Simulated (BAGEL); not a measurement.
# UHF/3-21G (density fitting with qzvpp-jkfit) run of GaH2O2 (SMILES [OH][Ga][OH])

Aim: the vertical electron affinity of GaH2O2 at UHF/3-21G (density fitting with qzvpp-jkfit), from 2 runs. 

The calculation is run with BAGEL 1.2.2.

## 1. The structure to begin with

The species is GaH2O2 (5 atoms), meant as a doublet with charge 0. As SMILES, `[OH][Ga][OH]`. Geometry: relaxed at PBE0-D4/def2-TZVP. This is one conformer, not always the lowest.

Bond lengths: O1–Ga2 1.804 Å, Ga2–O3 1.795 Å, O1–H4 0.960 Å, O3–H5 0.963 Å. Angles: O1–Ga2–O3 114.9°, Ga2–O1–H4 114.9°, Ga2–O3–H5 111.1°.

## 2. A single-point energy at UHF/3-21G (density fitting with qzvpp-jkfit)

The input, input.json:

```json
{ "bagel": [

{
  "title": "molecule",
  "basis": "3-21g",
  "df_basis": "qzvpp-jkfit",
  "angstrom": true,
  "geometry": [
    { "atom": "O", "xyz": [      -0.370600,       0.021600,      -1.274400 ] },
    { "atom": "Ga", "xyz": [      -0.311700,      -0.753800,       0.353600 ] },
    { "atom": "O", "xyz": [       0.618200,       0.154900,       1.591100 ] },
    { "atom": "H", "xyz": [      -0.867400,      -0.464600,      -1.936500 ] },
    { "atom": "H", "xyz": [       0.981500,       0.968200,       1.224700 ] }
  ]
},

{
  "title": "uhf",
  "nopen": 1
},

{
  "title": "print",
  "file": "orbitals.molden",
  "orbitals": true
}

]}
```

The run is started by

```sh
BAGEL_NUM_THREADS=1 BAGEL input.json > input.out
```

Standard output:

```text
* using 1 threads per process

  ===============================================================
  ===============================================================

  *** Geometry ***

  { "atom" : "O", "xyz" : [     -0.700333,      0.040818,     -2.408267 ] },
  { "atom" : "Ga", "xyz" : [     -0.589028,     -1.424476,      0.668207 ] },
  { "atom" : "O", "xyz" : [      1.168229,      0.292719,      3.006743 ] },
  { "atom" : "H", "xyz" : [     -1.639148,     -0.877967,     -3.659455 ] },
  { "atom" : "H", "xyz" : [      1.854766,      1.829633,      2.314348 ] },

  Number of auxiliary basis functions:      456

  Since a DF basis is specified, we compute 2- and 3-index integrals:
    o Being stored without compression. Storage requirement is 0.007 GB

  Number of basis functions:       44
  Number of electrons      :       49

    * METHOD: MOLECULE                             0.14

  *** Open-shell HF ***

  === Nuclear Repulsion ===
   182.4312921158

      * DIIS with orbital gradients will be used.

  === UHF iteration (3-21g) ===
      0      -2063.67589358          0.08207286           0.07
      1      -2063.83419186          0.05623716           0.07
      2      -2063.89657371          0.03720398           0.07
      3      -2063.93929520          0.00137385           0.07
      4      -2063.93991962          0.00042544           0.07
      5      -2063.94001030          0.00014906           0.07
      6      -2063.94002019          0.00006727           0.07
      7      -2063.94002525          0.00003152           0.07
      8      -2063.94002692          0.00001571           0.07
      9      -2063.94002721          0.00000533           0.07
     10      -2063.94002722          0.00000162           0.07
     11      -2063.94002723          0.00000079           0.07
     12      -2063.94002723          0.00000043           0.07
     13      -2063.94002723          0.00000030           0.07
     14      -2063.94002723          0.00000014           0.07
     15      -2063.94002723          0.00000009           0.07
     16      -2063.94002723          0.00000005           0.07
     17      -2063.94002723          0.00000002           0.07
     18      -2063.94002723          0.00000001           0.07
    * SCF iteration converged.

    * S^2 (UHF) is 0.7557

    * Permanent dipole moment:
           (    0.505548,     0.554014,     0.560467) a.u.

    * METHOD: UHF                                  1.40

    * METHOD: PRINT                                0.00

  ===============================================================
```

Run time: 1.7 s. Hardware: 1 thread of Arm Neoverse V2, shared host.

## 3. The singlet anion, same level

The input, input.json:

```json
{ "bagel" : [

{
  "title" : "molecule",
  "basis" : "3-21g",
  "df_basis" : "qzvpp-jkfit",
  "angstrom" : true,
  "geometry" : [
    { "atom" : "O", "xyz" : [      -0.370600,       0.021600,      -1.274400 ] },
    { "atom" : "Ga", "xyz" : [      -0.311700,      -0.753800,       0.353600 ] },
    { "atom" : "O", "xyz" : [       0.618200,       0.154900,       1.591100 ] },
    { "atom" : "H", "xyz" : [      -0.867400,      -0.464600,      -1.936500 ] },
    { "atom" : "H", "xyz" : [       0.981500,       0.968200,       1.224700 ] }
  ]
},

{
  "title" : "hf",
  "charge" : -1
},

{
  "title" : "print",
  "file" : "orbitals.molden",
  "orbitals" : true
}

]}
```

The run is started by

```sh
BAGEL_NUM_THREADS=1 BAGEL input.json > input.out
```

Standard output:

```text
* using 1 threads per process

  ===============================================================
  ===============================================================

  *** Geometry ***

  { "atom" : "O", "xyz" : [     -0.700333,      0.040818,     -2.408267 ] },
  { "atom" : "Ga", "xyz" : [     -0.589028,     -1.424476,      0.668207 ] },
  { "atom" : "O", "xyz" : [      1.168229,      0.292719,      3.006743 ] },
  { "atom" : "H", "xyz" : [     -1.639148,     -0.877967,     -3.659455 ] },
  { "atom" : "H", "xyz" : [      1.854766,      1.829633,      2.314348 ] },

  Number of auxiliary basis functions:      456

  Since a DF basis is specified, we compute 2- and 3-index integrals:
    o Being stored without compression. Storage requirement is 0.007 GB

  Number of basis functions:       44
  Number of electrons      :       49

    * METHOD: MOLECULE                             0.14

  *** RHF ***

  === Nuclear Repulsion ===
   182.4312921158

      * DIIS with orbital gradients will be used.

  === RHF iteration (3-21g) ===
      0      -2063.60858432          0.04594043           0.04
      1      -2063.81822496          0.03076461           0.03
      2      -2063.93980904          0.00166121           0.03
      3      -2063.94166585          0.00058883           0.03
      4      -2063.94185777          0.00029579           0.03
      5      -2063.94190279          0.00007412           0.03
      6      -2063.94190677          0.00001154           0.03
      7      -2063.94190685          0.00000386           0.03
      8      -2063.94190685          0.00000182           0.03
      9      -2063.94190685          0.00000044           0.03
     10      -2063.94190685          0.00000017           0.03
     11      -2063.94190685          0.00000008           0.03
     12      -2063.94190685          0.00000002           0.03
     13      -2063.94190685          0.00000001           0.03
    * SCF iteration converged.

    * Permanent dipole moment:
           (   -0.380949,    -1.027009,     0.710039) a.u.

    * METHOD: HF                                   0.60

    * METHOD: PRINT                                0.00

  ===============================================================
```

Run time: 0.91 s. Hardware: 1 thread of Arm Neoverse V2, shared host.

## 4. Results

At UHF/3-21G (density fitting with qzvpp-jkfit):

| quantity | value |
| --- | --- |
| doublet GaH2O2: total energy | -2063.94003 Eh |
| doublet GaH2O2: dipole moment | 2.38 D |
| doublet GaH2O2: ⟨S²⟩ | 0.756 |
| singlet anion: total energy | -2063.94191 Eh |
| singlet anion: HOMO energy | -0.63 eV |
| singlet anion: LUMO energy | 7.69 eV |
| singlet anion: HOMO–LUMO gap (to an unbound level, set by the basis) | 8.32 eV |
| vertical electron affinity (to the singlet anion) | 0.051 eV |

What this shows: At fixed nuclei the extra electron is bound by 0.05 eV (4.9 kJ/mol). The basis has no diffuse functions, so the error can pass this value.
